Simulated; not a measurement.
# Al7Zn3In6: random occupations of a lattice

This session takes Al7Zn3In6 and sets out to place the elements on a lattice in several ways and compare the relaxed cells.

Program: an electronic-structure code. Level of theory: DFT PBE, scalar-relativistic, plane waves, PAW. These are calculated values, not measurements.

## Step 1: Starting point

The cell holds 16 atoms (Al7In6Zn3): a = 7.510 Å, b = 7.510 Å, c = 7.510 Å, α = 109.47°, β = 109.47°, γ = 109.47°.

The sites of an ideal fcc lattice, at a guessed lattice constant, take 6 In, 3 Zn, 7 Al (sublattices apart by semicolons), with a shake of 0.02 Å. Warren-Cowley parameters of the first shell (negative: unlike neighbours preferred): Al-In -0.02, Al-Zn -0.02, In-Zn -0.04. In a cell this small the draw can fall short of the order aimed at.

Coordinates:

```
CELL_PARAMETERS angstrom
-4.33608 4.33608 -4.33608
4.33608 4.33608 4.33608
4.33608 -4.33608 -4.33608
ATOMIC_POSITIONS crystal
Al 0.50406 0.00123 0.50287
Al 0.75398 0.50087 0.75286
Al 0.74688 0.74956 0.50287
Al 0.99825 0.00194 0.99735
Al 0.25288 0.50355 0.25481
Al 0.00454 0.75776 0.25161
Al 0.25108 0.75306 0.00281
Zn 0.25058 0.25084 0.50165
Zn 0.49858 0.75143 0.75216
Zn 0.49963 0.49901 0.99686
In 0.25150 0.00200 0.75127
In 0.99787 0.25226 0.75206
In 0.99862 0.49984 0.50031
In 0.74702 0.99872 0.24731
In 0.49554 0.24537 0.24895
In 0.74944 0.24739 0.00447
```

## Step 2: Relaxation without symmetry, coarse mesh

Cell and atoms move without symmetry, on a coarse mesh with loose thresholds.

Input file input.yaml:

```yaml
crystal:
  lattice:
    - [-4.3360765, 4.3360765, -4.3360765]
    - [4.3360765, 4.3360765, 4.3360765]
    - [4.3360765, -4.3360765, -4.3360765]
  atoms:
    - { symbol: Al, position: [0.5040614626, 0.0012251047, 0.5028651185] }
    - { symbol: Al, position: [0.753979651, 0.5008657301, 0.7528581063] }
    - { symbol: Al, position: [0.7468809688, 0.749561154, 0.5028704407] }
    - { symbol: Al, position: [0.9982488489, 0.0019401946, 0.9973520164] }
    - { symbol: Al, position: [0.2528821546, 0.5035483102, 0.254808622] }
    - { symbol: Al, position: [0.0045438472, 0.757763523, 0.2516144922] }
    - { symbol: Al, position: [0.2510798991, 0.7530626366, 0.002814555] }
    - { symbol: Zn, position: [0.2505818291, 0.2508391138, 0.5016522027] }
    - { symbol: Zn, position: [0.498584901, 0.7514274581, 0.7521626351] }
    - { symbol: Zn, position: [0.499626614, 0.49901016, 0.9968620262] }
    - { symbol: In, position: [0.2515014205, 0.0019972602, 0.7512740631] }
    - { symbol: In, position: [0.9978705228, 0.2522557935, 0.7520606703] }
    - { symbol: In, position: [0.9986230711, 0.4998400821, 0.5003090837] }
    - { symbol: In, position: [0.7470193228, 0.9987224826, 0.247308325] }
    - { symbol: In, position: [0.4955447856, 0.2453659925, 0.2489455129] }
    - { symbol: In, position: [0.7494422545, 0.2473936524, 0.0044743448] }
  symmetry: { detect: false }
basis:
  ecutwfc: 420
kpoints:
  mp_grid: { grid: [2, 2, 2], shift: [0.5, 0.5, 0.5] }
hamiltonian:
  xc: pbe
scf:
  occupations: { method: gaussian, width: 0.1 }
  lower_state_search: "off"
output:
  forces: true
  stress: true
  eigenvalues: true
relax:
  adjacent_minimum: "off"
  f_tol: 0.04
  max_steps: 50
  cell: { stress_tol: 0.3 }
```

Started as:

```console
dft run input.yaml --threads 4 --pin off --max-ram 9216MiB --backend cpu --events-out ev --progress --plain --runs-dir out
```

What it wrote (excerpt; [...] marks lines left out):

```text
Warning: RAYON_NUM_THREADS=4 ignored (pool sized by the plan → 4); use --threads N
[...]
Pseudopotentials: kind: paw
Pseudopotential: Al, paw, valence charge 3, recommended cutoff 420 eV (normal), Al.paw
Pseudopotential: Zn, paw, valence charge 12, recommended cutoff 420 eV (normal), Zn.paw
Pseudopotential: In, paw, valence charge 13, recommended cutoff 420 eV (normal), In.paw
Functional definition: PBE
[...]
Crystal: 16 atoms, lattice volume = 326.100 Å³
Basis set: ecut = 420 eV, 6459 PW (Γ), exchange–correlation on 108×108×108 points (8 copies of the dense FFT grid, shifted against one another)
Bands: 84, of which v1, the nominal top of the filled ones, is band 68 counted from 1 (67 counted from 0)
Symmetry: 1 space group operations
k-points: 4 of 8 (time reversal used)
[...]
SCF iter   1: F=—  HF=-47302.317941 eV  |F-HF|=—  |Δ(HF+E_count)|=         —  Δρ=3.84e-3  dr2=3.05e-1  ethr=1.77e-3  ⟨swp⟩=7.8  Hψ=1377  notcnv=0  defer=6
[...]
relax step   1: F+E_penalty+E_count = -47302.26913539 eV  Δ(F+E_penalty+E_count) = +0.000e0 eV  max|allowed force component| = 7.924e-1 eV/Å  Δτ_max = 0.0000 Å  P = +2.582 GPa  Ω = 326.100 Å³  (9 SCF iters, dr2 threshold 1.00e-7 eV, accepted)
[...]
relax step   5: F+E_penalty+E_count = -47303.45807357 eV  Δ(F+E_penalty+E_count) = -1.304e-1 eV  max|allowed force component| = 3.386e-1 eV/Å  Δτ_max = 0.1951 Å  P = -0.645 GPa  Ω = 341.853 Å³  energy of the carried Pulay correction = -5.177e-3 eV  (7 SCF iters, dr2 threshold 1.60e-6 eV, accepted)
[...]
relax step   9: F+E_penalty+E_count = -47303.73477276 eV  Δ(F+E_penalty+E_count) = -4.477e-2 eV  max|allowed force component| = 1.346e-1 eV/Å  Δτ_max = 0.2000 Å  P = +0.210 GPa  Ω = 338.922 Å³  energy of the carried Pulay correction = -4.232e-3 eV  (8 SCF iters, dr2 threshold 5.30e-7 eV, accepted)
[...]
relax step  13: F+E_penalty+E_count = -47304.34439722 eV  Δ(F+E_penalty+E_count) = -3.027e-1 eV  max|allowed force component| = 3.212e-1 eV/Å  Δτ_max = 0.1968 Å  P = -0.176 GPa  Ω = 344.935 Å³  energy of the carried Pulay correction = -6.161e-3 eV  (7 SCF iters, dr2 threshold 1.60e-6 eV, accepted)
[...]
relax step  17: F+E_penalty+E_count = -47305.26323379 eV  Δ(F+E_penalty+E_count) = -8.074e-2 eV  max|allowed force component| = 1.553e-1 eV/Å  Δτ_max = 0.0605 Å  P = +0.037 GPa  Ω = 338.356 Å³  energy of the carried Pulay correction = -4.049e-3 eV  (6 SCF iters, dr2 threshold 1.60e-6 eV, accepted)
relax step  18: F+E_penalty+E_count = -47305.38089611 eV  Δ(F+E_penalty+E_count) = -1.177e-1 eV  max|allowed force component| = 1.779e-1 eV/Å  Δτ_max = 0.2000 Å  P = -0.010 GPa  Ω = 338.288 Å³  energy of the carried Pulay correction = -4.026e-3 eV  (7 SCF iters, dr2 threshold 1.60e-6 eV, accepted)
relax step  19: F+E_penalty+E_count = -47305.49430282 eV  Δ(F+E_penalty+E_count) = -1.134e-1 eV  max|allowed force component| = 1.374e-1 eV/Å  Δτ_max = 0.1953 Å  P = -0.276 GPa  Ω = 338.714 Å³  energy of the carried Pulay correction = -4.164e-3 eV  (7 SCF iters, dr2 threshold 1.60e-6 eV, accepted)
```

## Step 3: The output, continued: elements placed on the fcc lattice at random

Output, continued:

```text
relax step  20: F+E_penalty+E_count = -47305.56266927 eV  Δ(F+E_penalty+E_count) = -6.837e-2 eV  max|allowed force component| = 1.959e-1 eV/Å  Δτ_max = 0.1968 Å  P = +0.192 GPa  Ω = 335.615 Å³  energy of the carried Pulay correction = -3.156e-3 eV  (8 SCF iters, dr2 threshold 1.18e-6 eV, accepted)
relax step  21: F+E_penalty+E_count = -47305.59069281 eV  Δ(F+E_penalty+E_count) = -2.802e-2 eV  max|allowed force component| = 2.184e-1 eV/Å  Δτ_max = 0.1072 Å  P = +0.232 GPa  Ω = 335.430 Å³  energy of the carried Pulay correction = -3.095e-3 eV  (6 SCF iters, dr2 threshold 1.60e-6 eV, accepted)
relax step  22: F+E_penalty+E_count = -47305.62441048 eV  Δ(F+E_penalty+E_count) = -3.372e-2 eV  max|allowed force component| = 6.674e-2 eV/Å  Δτ_max = 0.2000 Å  P = +0.054 GPa  Ω = 336.059 Å³  energy of the carried Pulay correction = -3.301e-3 eV  (7 SCF iters, dr2 threshold 1.60e-6 eV, accepted)
relax step  23: F+E_penalty+E_count = -47305.64924135 eV  Δ(F+E_penalty+E_count) = -2.483e-2 eV  max|allowed force component| = 5.000e-2 eV/Å  Δτ_max = 0.0354 Å  P = -0.079 GPa  Ω = 336.632 Å³  energy of the carried Pulay correction = -3.488e-3 eV  (6 SCF iters, dr2 threshold 1.60e-6 eV, accepted)
relax step  24: F+E_penalty+E_count = -47305.65582387 eV  Δ(F+E_penalty+E_count) = -6.583e-3 eV  max|allowed force component| = 3.392e-2 eV/Å  Δτ_max = 0.0375 Å  P = -0.010 GPa  Ω = 336.071 Å³  energy of the carried Pulay correction = -3.305e-3 eV  (6 SCF iters, dr2 threshold 2.27e-7 eV, accepted)
relax step  25: F+E_penalty+E_count = -47305.65972010 eV  Δ(F+E_penalty+E_count) = -3.896e-3 eV  max|allowed force component| = 2.771e-2 eV/Å  Δτ_max = 0.0458 Å  P = +0.055 GPa  Ω = 335.596 Å³  energy of the carried Pulay correction = -3.150e-3 eV  (8 SCF iters, accepted)
relax step  26: F+E_penalty+E_count = -47305.66217019 eV  Δ(F+E_penalty+E_count) = -2.450e-3 eV  max|allowed force component| = 2.129e-2 eV/Å  Δτ_max = 0.0448 Å  P = +0.033 GPa  Ω = 335.624 Å³  energy of the carried Pulay correction = -3.159e-3 eV  (8 SCF iters, accepted)
relax step  27: F+E_penalty+E_count = -47305.70594125 eV  Δ(F+E_penalty+E_count) = -4.377e-2 eV  max|allowed force component| = 1.890e-2 eV/Å  Δτ_max = 0.0000 Å  P = +0.218 GPa  Ω = 335.624 Å³  stress off target by 3.89e-1 GPa  SCF on the basis re-selected at this cell (its energy is not comparable with the rows above)  (7 SCF iters)
relax step  28: F+E_penalty+E_count = -47305.70843227 eV  Δ(F+E_penalty+E_count) = -2.491e-3 eV  max|allowed force component| = 1.453e-2 eV/Å  Δτ_max = 0.0353 Å  P = -0.022 GPa  Ω = 337.235 Å³  energy of the carried Pulay correction = -5.445e-4 eV  (6 SCF iters, dr2 threshold 3.78e-7 eV, accepted)
Basis set: ecut = 420 eV, 6611 PW (Γ), exchange–correlation on 90×120×120 points (8 copies of the dense FFT grid, shifted against one another)
iter 1 solved again at ethr=2.42e-6 eV; its pass at ethr=3.10e-3 eV (dr2=3.27e-3 eV) is discarded
SCF iter   1: F=—  HF=-47305.708901 eV  |F-HF|=—  |Δ(HF+E_count)|=         —  Δρ=8.47e-5  dr2=6.44e-7  ethr=2.42e-6  ⟨swp⟩=2.2  Hψ=2144  notcnv=0
eigensolver tolerance schedule: the retry pair's looser diagonalisation over-reported the residual by 5073.42 of it (diagonalisation noise at an unbounded share of the residual, at the tolerance the schedule requests for it); recorded, not acted on — ethr = c·dr2/N_el stays at c = 1.0e-1
preconditioner: auto → Resta (q_TF=auto, 2.342 Å⁻¹)  ε∞=5.0  [insulator: Δε(μ)=0.248 eV  Ē_g=11.677 eV  σ=0.100 eV  W_gap=0.92  n_scr=68 (ndim 8)  ℏωp=23.5 eV  f_vac=0.000  D(μ)=1.34/eV (n_scr^D=0)  ε∞_Penn≈5.0]
SCF iter   2: F=—  HF=-47305.708911 eV  |F-HF|=—  |Δ(HF+E_count)|=   1.07e-5  Δρ=4.30e-5  dr2=2.18e-7  ethr=4.77e-10  ⟨swp⟩=3.0  Hψ=624  notcnv=0
SCF iter   3: F=—  HF=-47305.708939 eV  |F-HF|=—  |Δ(HF+E_count)|=   2.75e-5  Δρ=1.78e-5  dr2=3.91e-8  ethr=1.62e-10  ⟨swp⟩=2.0  Hψ=405  notcnv=0
SCF iter   4: F=-47305.708945 eV  HF=-47305.708945 eV  |F-HF|=2.01e-9  |Δ(HF+E_count)|=   5.66e-6  Δρ=1.06e-6  dr2=2.43e-9  ethr=4.27e-12  ⟨swp⟩=5.5  Hψ=1451  notcnv=0
SCF 29 converged in 4 iterations: F = -47305.708945 eV  dr2 = 2.43e-9
relax step  29: F+E_penalty+E_count = -47305.70894462 eV  Δ(F+E_penalty+E_count) = -5.123e-4 eV  max|allowed force component| = 1.452e-2 eV/Å  Δτ_max = 0.0000 Å  P = -0.023 GPa  Ω = 337.235 Å³  stress off target by 9.38e-2 GPa  SCF on the basis re-selected at this cell (its energy is not comparable with the rows above)  (4 SCF iters)
basis re-selected at this cell: Δ(F+E_penalty+E_count) = -5.123e-4 eV, ΔP = -0.001 GPa vs the last step (what re-selecting the basis moved, of the pressure what is left beyond the Pulay correction that the steps carried, after the strain that the cell walked since its last selection, with what the two solves' SCF thresholds leave and, on support functions, any second-order correction that the steps lacked; it is no measure of the basis error at this ecutwfc). The dense FFT grid was sized anew with the basis: this SCF ran on 45×60×60 points, the steps before it on 45×54×60, so part of this shift can come from that change (see relax.cell in the input reference). This SCF's stress stands 9.38e-2 GPa from its target on what of the cell is left free (relax.cell.stress_tol is 3.00e-1 GPa) and its largest allowed force component is 1.45e-2 eV/Å (relax.f_tol is 4.00e-2 eV/Å): within both
SCF converged after 4 iterations
Free energy (F): -47305.708945 eV
Harris-Foulkes:  -47305.708945 eV  (|F-HF|=2.01e-9)
Internal energy: -47305.702263 eV  (E = F + TS)
E sigma→0 (E₀):  -47305.705604 eV
Entropy (-TS):   -0.006682 eV (-0.418 meV/atom)
Fermi energy:    8.495835 eV
--- Per-component energies (eV) ---
  E_band       = -87.807045
  E_kinetic    = 1991.413152
  E_local      = -13988.145633  (includes V_loc(G=0)·N_el)
  E_nonlocal   = 4100.250813
  E_hartree    = 5879.060882
  E_xc         = -1981.802724
  E_vxc        = -953.521061  (∫ρ·V_xc dr)
  E_paw        = -33659.241912  (= ΣΔE_a)
  E_vpaw       = -2995.924712  (= ΣTr[D̂ρ^β])
  E_aug_tail   = -0.000944  (compensation charges beyond the density's cutoff)
  E_ewald      = -9647.235897
  E_smearing   = -0.006682  (= −TS)
  E_closure    = -0.000000  (closes the sum)
  Σ components = -47305.708945   (vs F -47305.708945, Δ=0.00e0)
--- Forces (eV/Å), atoms counted from 1 ---
  atom   1  Al    -0.01129753    -0.00711719     0.00374844
  atom   2  Al     0.00804068     0.00340232    -0.00876828
  atom   3  Al     0.00923430     0.00525129     0.00285776
  atom   4  Al    -0.01384388     0.00600183    -0.00593365
  atom   5  Al     0.00763474     0.00344426    -0.00839593
  atom   6  Al     0.00212982    -0.01097378     0.00157314
  atom   7  Al    -0.00122979     0.00798270     0.00291540
  atom   8  Zn    -0.00098941    -0.00697724     0.00246179
  atom   9  Zn     0.00789325    -0.00522786     0.00248645
  atom  10  Zn     0.01005224     0.00688472    -0.00138556
  atom  11  In    -0.00844782    -0.01205844    -0.00501434
  atom  12  In    -0.00057722    -0.00185876    -0.00316821
  atom  13  In    -0.00220161     0.01452480     0.00762583
  atom  14  In     0.00062249     0.00353049     0.01247524
  atom  15  In    -0.00197761    -0.00144218    -0.00040675
  atom  16  In    -0.00504138    -0.00536831    -0.00307069
  max |Σ_I F_I| component: 1.35e-6 eV/Å
--- Stress (GPa, compression-positive) ---
       -0.079510      -0.032461       0.007156
       -0.032461      -0.004962       0.023597
        0.007156       0.023597       0.016749
  P = ⅓ Tr σ = -0.0226 GPa (-0.226 kbar)
--- Band table (eV) ---
  k-point 0: bands = ["-5.9487", "-5.9158", "-5.8694", "-5.8594", "-5.8509", "-5.8294", "-5.8180", "-5.7944", "-5.7829", "-5.7775", "-5.7588", "-5.7472", "-5.7372", "-5.7284", "-5.7215", "-5.7156", "-5.7010", "-5.6948", "-5.6842", "-5.6794", "-5.6706", "-5.6545", "-5.6473", "-5.6418", "-5.6296", "-5.6210", "-5.6054", "-5.5981", "-5.5922", "-5.5367", "-0.1582", "0.1955", "0.4738", "0.8910", "1.1541", "1.1790", "1.2174", "1.2480", "1.2814", "1.3157", "1.3282", "1.3648", "1.3918", "1.4005", "1.4462", "1.4923", "1.5421", "1.5815", "1.6217", "3.3005", "3.3916", "3.6471", "3.9572", "4.2052", "4.2927", "4.4992", "5.0735", "5.3367", "5.6969", "6.1464", "6.6838", "6.7910", "6.8429", "7.1886", "7.5122", "7.6465", "7.7993", "8.3015", "9.8495", "9.8850", "10.2374", "10.3486", "10.5617", "10.7935", "11.0474", "11.1891", "11.5286", "11.8192", "12.0294", "12.2067", "12.3062", "12.3748", "12.6589", "12.8247"]
  k-point 1: bands = ["-5.9492", "-5.9146", "-5.8726", "-5.8580", "-5.8454", "-5.8378", "-5.8151", "-5.7886", "-5.7862", "-5.7775", "-5.7671", "-5.7480", "-5.7465", "-5.7301", "-5.7151", "-5.7066", "-5.6971", "-5.6928", "-5.6822", "-5.6744", "-5.6693", "-5.6594", "-5.6490", "-5.6405", "-5.6294", "-5.6206", "-5.6138", "-5.6005", "-5.5893", "-5.5357", "-0.7449", "0.7370", "1.0106", "1.1352", "1.1612", "1.2032", "1.2389", "1.2679", "1.2961", "1.3314", "1.3455", "1.3823", "1.4406", "1.4501", "1.4750", "1.5566", "1.6124", "1.6496", "1.7426", "2.3336", "2.7646", "3.1277", "3.2688", "3.9676", "4.2841", "4.4171", "5.3217", "5.9193", "6.1182", "6.4129", "6.5395", "7.0072", "7.2624", "7.6306", "7.7468", "8.0406", "8.3699", "8.7961", "9.1846", "9.9708", "10.1171", "10.3379", "10.4763", "10.6195", "10.8854", "10.9954", "11.1014", "11.3493", "11.5021", "11.6957", "11.8713", "12.1065", "12.3131", "12.5508"]
  k-point 2: bands = ["-5.9503", "-5.9137", "-5.8706", "-5.8625", "-5.8459", "-5.8351", "-5.8080", "-5.8022", "-5.7833", "-5.7718", "-5.7594", "-5.7483", "-5.7365", "-5.7247", "-5.7215", "-5.7131", "-5.7080", "-5.6907", "-5.6829", "-5.6799", "-5.6725", "-5.6535", "-5.6497", "-5.6427", "-5.6315", "-5.6218", "-5.6126", "-5.5984", "-5.5799", "-5.5412", "-0.5861", "0.5645", "0.9584", "1.0988", "1.1599", "1.1979", "1.2409", "1.2571", "1.2962", "1.3102", "1.3451", "1.3626", "1.4182", "1.4567", "1.4689", "1.5176", "1.5684", "1.6404", "1.8837", "2.1274", "2.7029", "2.7909", "3.1650", "4.4727", "4.8280", "4.9420", "5.4710", "6.0232", "6.1931", "6.3685", "7.0962", "7.2373", "7.4983", "7.6859", "7.7619", "7.8898", "8.1033", "8.2759", "8.6176", "8.7730", "9.1523", "9.4163", "9.7143", "9.9002", "10.6381", "11.0167", "11.2662", "11.5022", "11.5578", "11.9538", "12.1412", "12.3018", "12.5951", "13.3667"]
  k-point 3: bands = ["-5.9496", "-5.9149", "-5.8714", "-5.8597", "-5.8523", "-5.8333", "-5.8137", "-5.7918", "-5.7758", "-5.7731", "-5.7637", "-5.7591", "-5.7458", "-5.7264", "-5.7189", "-5.7070", "-5.6992", "-5.6923", "-5.6806", "-5.6749", "-5.6689", "-5.6601", "-5.6494", "-5.6397", "-5.6311", "-5.6271", "-5.6112", "-5.6037", "-5.5774", "-5.5402", "-0.7417", "0.7306", "1.0397", "1.1160", "1.1766", "1.2101", "1.2341", "1.2553", "1.2954", "1.3171", "1.3558", "1.3685", "1.4019", "1.4521", "1.4783", "1.5421", "1.5930", "1.7176", "1.7343", "2.3610", "2.7769", "3.0927", "3.2760", "3.9512", "4.1691", "4.5599", "5.3907", "5.9429", "6.1871", "6.3409", "6.4892", "6.9384", "7.1990", "7.5908", "7.8652", "8.0379", "8.2820", "8.8638", "9.2476", "9.8970", "10.1785", "10.2952", "10.5072", "10.6146", "10.6727", "10.9587", "11.1373", "11.3212", "11.5840", "11.7363", "11.8863", "12.3158", "12.4062", "12.6813"]
--- Relaxed structure (27 steps of the walk, 27 accepted, 2 SCFs on fresh bases) ---
  F+E_penalty+E_count = -47305.70894462 eV   max|allowed force component| = 1.452e-2 eV/Å   (the final SCF, on the basis selected at the relaxed cell)
  cell:  # Å, volume = 337.2346 Å³
    - [-3.9242208703115473, 3.9068754163956916, -3.19880201178836]
    - [4.527486063027213, 5.360051862933145, 4.048713265610147]
    - [4.7303538162653265, -4.756786670217479, -4.854846211563927]
  atoms:
    - { symbol: Al, position: [0.4717857627983442, -0.041428174012067456, 0.45863167953841927] }
    - { symbol: Al, position: [0.7523928250982531, 0.5075586217302002, 0.779393560604122] }
    - { symbol: Al, position: [0.8215003174678235, 0.7829257812815469, 0.48560382104379196] }
    - { symbol: Al, position: [0.8688340059518435, -0.0853279113604956, 0.9143195698998435] }
    - { symbol: Al, position: [0.28064875095402797, 0.5518535881651225, 0.18461991543900969] }
    - { symbol: Al, position: [-0.03749098773707449, 0.7555086345682989, 0.19317888645372666] }
    - { symbol: Al, position: [0.27046971830950395, 0.8103552938787375, 0.03727394729292688] }
    - { symbol: Zn, position: [0.3306723642408101, 0.22503276762973293, 0.6272915286614147] }
    - { symbol: Zn, position: [0.4752714421668874, 0.6479976850473647, 0.5656827908730127] }
    - { symbol: Zn, position: [0.4560900963321914, 0.5423704742054394, 0.9437747061508172] }
    - { symbol: In, position: [0.36650110066488056, -0.04350021817188914, 0.7876783371459605] }
    - { symbol: In, position: [0.9923012265626879, 0.20646967460016047, 0.7890451412486992] }
    - { symbol: In, position: [1.0330594045108792, 0.5033475369252484, 0.5796492755425817] }
    - { symbol: In, position: [0.8022739301957522, 1.0626055910431402, 0.292024116168487] }
    - { symbol: In, position: [0.34544592128604956, 0.2336303068998408, 0.2740118604395632] }
    - { symbol: In, position: [0.7707156747971414, 0.35541899596961934, 0.1080530783976249] }
```

Wall time 46 s (4 threads of AMD EPYC 9R45 (Zen 5), shared host); peak memory 0.97 GiB.

The steps of the relaxation:

```csv
step,energy from step 1 (eV/cell),largest force component (eV/Å),pressure (GPa),volume (Å³)
1,0.0000,0.7924,2.58,326.10
2,-0.7222,0.3533,-0.75,345.07
3,-0.8507,0.9552,1.29,337.58
4,-1.0586,0.2924,-1.61,347.51
5,-1.1889,0.3386,-0.64,341.85
6,-1.3337,0.2409,0.22,335.08
7,-1.3820,0.1327,0.46,334.23
8,-1.4209,0.0920,-0.02,337.93
9,-1.4656,0.1346,0.21,338.92
10,-1.4989,0.3337,0.18,341.51
11,-1.5740,0.3801,-0.06,343.87
12,-1.7726,0.2205,-0.22,344.73
13,-2.0753,0.3212,-0.18,344.94
14,-2.5000,0.5444,0.36,341.02
15,-2.7777,0.2419,0.18,339.58
16,-2.9134,0.1444,0.07,338.99
17,-2.9941,0.1553,0.04,338.36
18,-3.1118,0.1779,-0.01,338.29
19,-3.2252,0.1374,-0.28,338.71
20,-3.2935,0.1959,0.19,335.61
21,-3.3216,0.2184,0.23,335.43
22,-3.3553,0.0667,0.05,336.06
23,-3.3801,0.0500,-0.08,336.63
24,-3.3867,0.0339,-0.01,336.07
25,-3.3906,0.0277,0.05,335.60
26,-3.3930,0.0213,0.03,335.62
27,-3.4368,0.0189,0.22,335.62
28,-3.4393,0.0145,-0.02,337.23
29,-3.4398,0.0145,-0.02,337.23
```

Step 1 is the start. Steps 27, 29 repeat the geometry before on a plane-wave basis chosen anew for that cell, so the energy can jump there without any move; the table keeps such jumps.

| input's cell | before | after | change |
| --- | --- | --- | --- |
| a (Å) | 7.510 | 6.395 | -14.9 % |
| b (Å) | 7.510 | 8.101 | +7.9 % |
| c (Å) | 7.510 | 8.281 | +10.3 % |
| α (°) | 109.47 | 110.72 | +1.25° |
| β (°) | 109.47 | 114.09 | +4.62° |
| γ (°) | 109.47 | 100.88 | -8.59° |
| volume (Å³/atom) | 20.38 | 21.08 | +3.4 % |

The atom that moved most is Zn9, by 1.40 Å, apart from the change of the cell.

(Part 1 of 2 ends here.)
